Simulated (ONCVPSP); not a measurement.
**Copper: generating and testing an ONCV potential**

Aim: build the potential from the settings below, then test how well it stands in for the atom: other configurations, scattering, ghost states and the plane-wave cutoff that it needs.

Program: ONCVPSP 4.0.1.1 (patched build). Reference atom: LDA (Perdew-Wang 92), scalar-relativistic, spherical and spin-unpolarised. All values are calculated.

## (1) Starting point

The settings as typed:

```
element                 : copper (Cu, Z = 29)
type                    : optimised norm-conserving Vanderbilt (ONCV)
frozen core             : [Ne]
valence charge          : 19
reference configuration : 3s2 3p6 3d9 4s2
partial waves           : 3s+4s: rc 1.18 bohr, ncon 3, nbas 6, qcut 11.1 1/bohr, 3 projectors, debl 0.9 Ha; 3p: rc 1.00 bohr, ncon 4, nbas 7, qcut 14 1/bohr, 2 projectors, debl 1.9 Ha; 3d: rc 1.22 bohr, ncon 4, nbas 9, qcut 10.6 1/bohr, 1 projector
local potential         : polynomial inside 0.78 bohr (lpopt 3, dvloc0 0 Ha)
core correction         : not asked for
```

The outer shells as boxes (Hund's rule for the drawing; the calculation is spin-unpolarised):

```
[Ne] core
3s [↑↓]
3p [↑↓][↑↓][↑↓]
3d [↑↓][↑↓][↑↓][↑↓][↑ ]
4s [↑↓]
```

An earlier all-electron run gives the scale for the radii.

All-electron outer shells of the reference configuration (LDA (PZ), scalar-relativistic, ld1.x):

```
shell  level (eV)  outermost node (bohr)  outermost maximum (bohr)
   2p     -922.16                      –                      0.16
   3s     -119.41                   0.29                      0.61
   3p      -77.17                   0.26                      0.62
   3d       -9.79                      –                      0.60
   4s       -6.05                   0.88                      2.13
   4p       -1.29                   0.96                      3.07
```

## (2) Generation

Cu.dat

```
# ATOM AND REFERENCE CONFIGURATION
# atsym  z   nc   nv     iexc    psfile
  Cu 29.00    3    4  -001012      upf
#
#   n    l    f
    1    0    2.00
    2    0    2.00
    2    1    6.00
    3    0    2.00
    3    1    6.00
    3    2    9.00
    4    0    2.00
#
# PSEUDOPOTENTIAL AND OPTIMIZATION
# lmax
    2
#
#   l,   rc,      ep,       ncon, nbas, qcut
    0    1.18    0.00    3    6   11.10
    1    1.00    0.00    4    7   14.00
    2    1.22    0.00    4    9   10.60
#
# LOCAL POTENTIAL
# lloc, lpopt,  rc(5),   dvloc0
    4    3    0.78    0.00
#
# VANDERBILT-KLEINMAN-BYLANDER PROJECTORs
# l, nproj, debl
    0    3    0.90
    1    2    1.90
    2    1    2.00
#
# MODEL CORE CHARGE
# icmod, fcfact, rcfact
    0    0.00    0.00
#
# LOG DERIVATIVE ANALYSIS
# epsh1, epsh2, depsh
   -6.00    5.00    0.04
#
# OUTPUT GRID
# rlmax, drl
    6.00    0.01
#
# TEST CONFIGURATIONS
# ncnf
    4
# nvcnf
#   n    l    f
    4
    3    0    2.00
    3    1    6.00
    3    2   10.00
    4    0    1.00
#
    4
    3    0    2.00
    3    1    6.00
    3    2   10.00
    4    0    0.00
#
    4
    3    0    2.00
    3    1    6.00
    3    2    9.00
    4    0    0.00
#
    4
    3    0    2.00
    3    1    5.00
    3    2   10.00
    4    0    1.00
#
```

On the command line:

```
oncvpsp.x < Cu.dat > Cu.out
```

What the program wrote to Cu.out (without the consistency checks and plot data):

```text
ONCVPSP  (Optimized Norm-Conservinng Vanderbilt PSeudopotential)
scalar-relativistic version 4.0.1.1, modified

#   n    l    f        energy (Ha)
    1    0    2.00    -3.2481129E+02
    2    0    2.00    -3.9181294E+01
    2    1    6.00    -3.3888387E+01
    3    0    2.00    -4.3884066E+00
    3    1    6.00    -2.8360573E+00
    3    2    9.00    -3.5991576E-01
    4    0    2.00    -2.2200894E-01

Reference configufation results
  iterations    32
  all-electron total energy (Ha)   -1.65218958D+03

Begin loop to  construct optimized pseudo wave functions
and semi-local pseudopoentials for all angular momenta

   Wellstate for l =  0  n =  5
     eigenvalue =   0.6780
     asymptotic potential =   1.1780
     half-point radius =  4.3398

Calculating optimized projector #   1

 for l=   0

    Fraction of norm inside rc  0.944257
    Optimizing pswf for qcut=  11.09 a_B^-1,  ecut=  61.52 Ha
    Residual kinetic energy error=  1.78D-06 Ha

    Energy error per electron        Cutoff
         Ha          eV             Ha
         0.01000     0.27211       29.62
         0.00100     0.02721       40.81
         0.00010     0.00272       48.97
         0.00001     0.00027       55.60

Calculating optimized projector #   2

 for l=   0

    Fraction of norm inside rc  0.037450
    Optimizing pswf for qcut=  11.09 a_B^-1,  ecut=  61.52 Ha
    Residual kinetic energy error=  3.12D-07 Ha

    Energy error per electron        Cutoff
         Ha          eV             Ha
         0.01000     0.27211       10.00
         0.00100     0.02721       33.45
         0.00010     0.00272       44.19
         0.00001     0.00027       51.96

Calculating optimized projector #   3

 for l=   0

    Fraction of norm inside rc  0.035423
    Optimizing pswf for qcut=  11.09 a_B^-1,  ecut=  61.52 Ha
    Residual kinetic energy error=  3.93D-07 Ha

    Energy error per electron        Cutoff
         Ha          eV             Ha
         0.01000     0.27211       10.61
         0.00100     0.02721       34.07
         0.00010     0.00272       44.96
         0.00001     0.00027       52.70

WARNING wellstate: negative energy specified for n= 4 l=  1
WARNING scattering state with energy  0.25000000
WARNING will be used for the first projector

   Wellstate for l =  1  n =  4
     eigenvalue =   0.2500
     asymptotic potential =   0.7500
     half-point radius =  3.0892

Calculating optimized projector #   1

 for l=   1

    Fraction of norm inside rc  0.819612
    Optimizing pswf for qcut=  13.99 a_B^-1,  ecut=  97.88 Ha
    Residual kinetic energy error=  1.08D-07 Ha

    Energy error per electron        Cutoff
         Ha          eV             Ha
         0.01000     0.27211       35.99
         0.00100     0.02721       45.84
         0.00010     0.00272       53.66
         0.00001     0.00027       60.08

Calculating optimized projector #   2

 for l=   1

    Fraction of norm inside rc  0.040533
    Optimizing pswf for qcut=  13.99 a_B^-1,  ecut=  97.88 Ha
    Residual kinetic energy error=  6.90D-08 Ha

    Energy error per electron        Cutoff
         Ha          eV             Ha
         0.01000     0.27211       26.86
         0.00100     0.02721       37.25
         0.00010     0.00272       46.32
         0.00001     0.00027       53.98

Calculating optimized projector #   1

 for l=   2

    Fraction of norm inside rc  0.758920
    Optimizing pswf for qcut=  10.59 a_B^-1,  ecut=  56.11 Ha
    Residual kinetic energy error=  5.97D-04 Ha

    Energy error per electron        Cutoff
         Ha          eV             Ha
         0.01000     0.27211       46.44
         0.00100     0.02721       54.02
         0.00010     0.00272      176.71
         0.00001     0.00027      222.74

Construct Vanderbilt / Kleinmman-Bylander projectors

B matrix Hermiticity error, ll=   0
   1   2    4.8704E-04
   1   3   -5.5886E-04
   2   3    2.7362E-05

  Orthonormal projector coefficients  2.0281E+01  5.5690E+00  6.4990E-01

B matrix Hermiticity error, ll=   1
   1   2    4.0538E-04

  Orthonormal projector coefficients  4.8171E+00  1.0823E+00

Pseudoatom total energy -192.791029

Diagnostic tests using Vanderbilt-Kleinman-Bylander pseudopotentials
  1 or more projectors used as specified by nproj input data

   l    rcore       rmatch      e in        delta e   norm test  slope test

   0   1.1858018   1.2218053  -4.3884066   0.0000059   1.0002369   1.0002211
   0   1.1858018   1.2218053  -0.2220089   0.0000088   1.0000657   1.0000447
   0   1.1858018   1.2218053   0.6779911   0.0001054   1.0003645   1.0003645

   1   1.0029254   1.0333764  -2.8360573  -0.0000055   1.0002037   1.0002396
   1   1.0029254   1.0333764   0.2500000   0.0000767   1.0004643   1.0004643

   2   1.2218053   1.2589020  -0.3599158  -0.0000064   0.9999974   1.0000082

 Testing for bound ghosts
   n   l    E NL Schr. Eq   E Basis Diag.   E Cutoff

   1   0       -4.388401       -4.388395    135.15
   2   0       -0.222000       -0.036314    135.15

   2   1       -2.836063       -2.835790    221.60

   3   2       -0.359922       -0.355049    230.85

 Testing for highly-localized positive-energy ghosts
       l    <radius>/rc     E Basis Diag.   E Cutoff

Test configuration 0

   n   l     f        eae           eps        diff
   1   0  2.0000 -324.81129017
   2   0  2.0000  -39.18129372
   2   1  6.0000  -33.88838731
   3   0  2.0000   -4.38840659   -4.38840073    5.87D-06
   3   1  6.0000   -2.83605726   -2.83606276   -5.50D-06
   3   2  9.0000   -0.35991576   -0.35992211   -6.35D-06
   4   0  2.0000   -0.22200894   -0.22200011    8.83D-06

    Total energies and differences
      AE_ref= -1.65218958D+03  AE_tst= -1.65218958D+03  dif=  0.00D+00
      PS_ref= -1.92791029D+02  PS_tst= -1.92791029D+02  dif=  0.00D+00
      PSP excitation error=  0.00D+00

Test configuration 1

   n   l     f        eae           eps        diff
   1   0  2.0000 -324.61996195
   2   0  2.0000  -38.96871653
   2   1  6.0000  -33.67802090
   3   0  2.0000   -4.19494765   -4.19275645    2.19D-03
   3   1  6.0000   -2.64713068   -2.64486224    2.27D-03
   3   2 10.0000   -0.19566612   -0.19541795    2.48D-04
   4   0  1.0000   -0.17853985   -0.17826554    2.74D-04

    Total energies and differences
      AE_ref= -1.65218958D+03  AE_tst= -1.65226354D+03  dif= -7.40D-02
      PS_ref= -1.92791029D+02  PS_tst= -1.92865040D+02  dif= -7.40D-02
      PSP excitation error=  5.69D-05

Test configuration 2

   n   l     f        eae           eps        diff
   1   0  2.0000 -324.93950587
   2   0  2.0000  -39.27851046
   2   1  6.0000  -33.98869132
   3   0  2.0000   -4.51415194   -4.51109200    3.06D-03
   3   1  6.0000   -2.96742625   -2.96422920    3.20D-03
   3   2 10.0000   -0.51474213   -0.51437546    3.67D-04

    Total energies and differences
      AE_ref= -1.65218958D+03  AE_tst= -1.65195377D+03  dif=  2.36D-01
      PS_ref= -1.92791029D+02  PS_tst= -1.92555792D+02  dif=  2.35D-01
      PSP excitation error=  5.72D-04

Test configuration 3

   n   l     f        eae           eps        diff
   1   0  2.0000 -325.56606652
   2   0  2.0000  -39.91728589
   2   1  6.0000  -34.62600406
   3   0  2.0000   -5.13741963   -5.13770129   -2.82D-04
   3   1  6.0000   -3.58579148   -3.58574699    4.45D-05
   3   2  9.0000   -1.10195248   -1.10291589   -9.63D-04

    Total energies and differences
      AE_ref= -1.65218958D+03  AE_tst= -1.65115671D+03  dif=  1.03D+00
      PS_ref= -1.92791029D+02  PS_tst= -1.91758365D+02  dif=  1.03D+00
      PSP excitation error=  2.12D-04

Test configuration 4

   n   l     f        eae           eps        diff
   1   0  2.0000 -325.36473794
   2   0  2.0000  -39.58919662
   2   1  6.0000  -34.31291538
   3   0  2.0000   -4.77724639   -4.78901760   -1.18D-02
   3   1  5.0000   -3.22458660   -3.23094190   -6.36D-03
   3   2 10.0000   -0.73536438   -0.73849914   -3.13D-03
   4   0  1.0000   -0.51546968   -0.51481399    6.56D-04

    Total energies and differences
      AE_ref= -1.65218958D+03  AE_tst= -1.64934312D+03  dif=  2.85D+00
      PS_ref= -1.92791029D+02  PS_tst= -1.89942098D+02  dif=  2.85D+00
      PSP excitation error= -2.47D-03
```

Wall time 2.5 s (1 thread of Intel Xeon 6975P-C, shared host).

The projector energies used in the p channel were -2.836, 0.250 Ha; the program set a typed value aside.

Partial waves on a coarse radial grid (AE all-electron, PS pseudo):

```
r (bohr)    3p AE   3p PS    3s AE   3s PS
   0.061  -0.4220  0.0342   0.0912  0.1628
   0.122  -0.6604  0.1322  -0.5859  0.3257
   0.183  -0.4903  0.2817  -0.6769  0.4875
   0.244  -0.1114  0.4639  -0.3452  0.6458
   0.305   0.3061  0.6579   0.1334  0.7960
   0.366   0.6682  0.8427   0.5850  0.9321
   0.427   0.9402  1.0008   0.9344  1.0476
   0.488   1.1181  1.1201   1.1641  1.1362
   0.549   1.2147  1.1949   1.2865  1.1933
   0.610   1.2473  1.2257   1.3244  1.2170
   0.671   1.2323  1.2168   1.3005  1.2072
   0.732   1.1852  1.1765   1.2362  1.1677
   0.793   1.1174  1.1136   1.1472  1.1037
   0.854   1.0379  1.0367   1.0459  1.0220
   0.915   0.9530  0.9526   0.9404  0.9293
   0.976   0.8671  0.8669   0.8364  0.8324
   1.037   0.7833  0.7831   0.7375  0.7365
   1.098   0.7035  0.7033   0.6457  0.6455
   1.159   0.6288  0.6287   0.5622  0.5620
   1.220   0.5598  0.5597   0.4870  0.4869
   1.281   0.4967  0.4966   0.4202  0.4201
   1.342   0.4395  0.4395   0.3614  0.3613
   1.403   0.3880  0.3880   0.3099  0.3098
   1.464   0.3418  0.3418   0.2650  0.2650
   1.525   0.3007  0.3006   0.2262  0.2262
   1.586   0.2640  0.2640   0.1927  0.1926
```

## (3) Transferability, from the output's test configurations

Excitation and ionisation energies from 3s2 3p6 3d9 4s2, with the error of the potential.

| valence configuration | charge | ΔE all-electron (eV) | error AE − PS (meV) |
| --- | --- | --- | --- |
| 3s2 3p6 3d10 4s1 | 0 | -2.012 | +1.5 |
| 3s2 3p6 3d10 4s0 | +1 | 6.417 | +16 |
| 3s2 3p6 3d9 4s0 | +2 | 28.106 | +5.8 |
| 3s2 3p5 3d10 4s1 | +1 | 77.456 | -67 |

## (4) Scattering by logarithmic derivatives

Taken from the files of the generation run. The phase is arctan(r·R′/R) of the radial function R, unwrapped, with energies in Ha. A pole is an energy at which the radial function vanishes at the test radius. The pseudo phase is shifted by a multiple of π to meet the all-electron one at the reference energy. Levels narrower than the energy grid can be missing from the poles. The last column is the largest difference on the grid between −0.5 and +0.5 Ha.

| channel | radius (bohr) | reference (Ha) | poles AE | poles PS | window around the reference with phases within 0.05 rad (Ha) | largest difference near zero (rad) |
| --- | --- | --- | --- | --- | --- | --- |
| s | 1.20 | -0.22 | -3.64 | -3.64 | the whole range | 0.000 |
| p | 1.01 | -2.84 | -0.69 | -0.69 | the whole range | 0.000 |
| d | 1.24 | -0.36 | 0.62 | 0.67 | below 2.0 | 0.008 |

Phases (rad) along the scan:

```
E (Ha)    d AE    d PS    s AE    s PS
 -5.96   1.263   1.265   0.758   0.758
 -5.40   1.241   1.244   0.118   0.119
 -4.84   1.214   1.217  -0.921  -0.921
 -4.28   1.180   1.184  -1.371  -1.371
 -3.72   1.134   1.139  -1.552  -1.552
 -3.16   1.068   1.075  -1.654  -1.654
 -2.60   0.965   0.975  -1.726  -1.726
 -2.04   0.779   0.795  -1.788  -1.788
 -1.48   0.374   0.395  -1.846  -1.846
 -0.92  -0.454  -0.444  -1.910  -1.910
 -0.36  -1.131  -1.131  -1.985  -1.985
  0.20  -1.438  -1.433  -2.081  -2.081
  0.76  -1.605  -1.593  -2.213  -2.213
  1.32  -1.727  -1.701  -2.408  -2.408
  1.88  -1.839  -1.793  -2.702  -2.702
  2.44  -1.967  -1.885  -3.112  -3.112
  3.00  -2.142  -1.992  -3.546  -3.546
  3.56  -2.423  -2.132  -3.881  -3.880
  4.12  -2.893  -2.334  -4.102  -4.102
  4.68  -3.482  -2.642  -4.248  -4.248
```

## (5) Plane-wave cutoff and ghosts

Read off the output, the cutoffs (Ha) at which the residual kinetic energy of the hardest occupied pseudo-wave falls to 1 and 0.1 mHa per electron: 54 Ha and 177 Ha.

The program's own ghost test: no bound ghost flagged; no localised positive-energy state flagged.

Cutoff (Ha) at which the first wave of each channel reaches a given error (Ha per electron):

```
  error     s     p      d
1.0e-02  29.6  36.0   46.4
3.2e-03  35.8  41.3   50.1
1.0e-03  40.8  45.8   54.0
3.2e-04  45.2  50.0   74.0
1.0e-04  49.0  53.7  176.7
3.2e-05  52.3  57.0  205.2
1.0e-05  55.6  60.1  222.7
```

## (6) What came out

```
                                                quantity                          value
  cutoffs for 1 and 0.1 mHa per electron, occupied waves               54 Ha and 177 Ha
                                            bound ghosts                     none found
                                          GHOST(+) flags             none at low energy
                            largest test error (AE − PS)  -67 meV, for 3s2 3p5 3d10 4s1
largest phase difference near zero energy, channels read                      0.008 rad
                 projector energies reset by the program            p: -2.836, 0.250 Ha
```

In words: The worst unpolarised test, 3s2 3p5 3d10 4s1, is off by 67 meV on 77.5 eV; by total energies transferability rates as fair. That test lies far up in energy; among those under 40 eV, nearer to bonding, the largest error is 16 meV. By its cutoff, 54 Ha for the looser tolerance, it is hard. The tighter tolerance needs 177 Ha, and converged work needs a cutoff nearer that. At the looser tolerance the 3d wave is the slowest; 3p needs 46 Ha. It is free of bound ghosts as far as tested. Near zero energy the phases of the channels with partial waves agree within 0.008 rad. All of this concerns the isolated atom, not yet a solid.
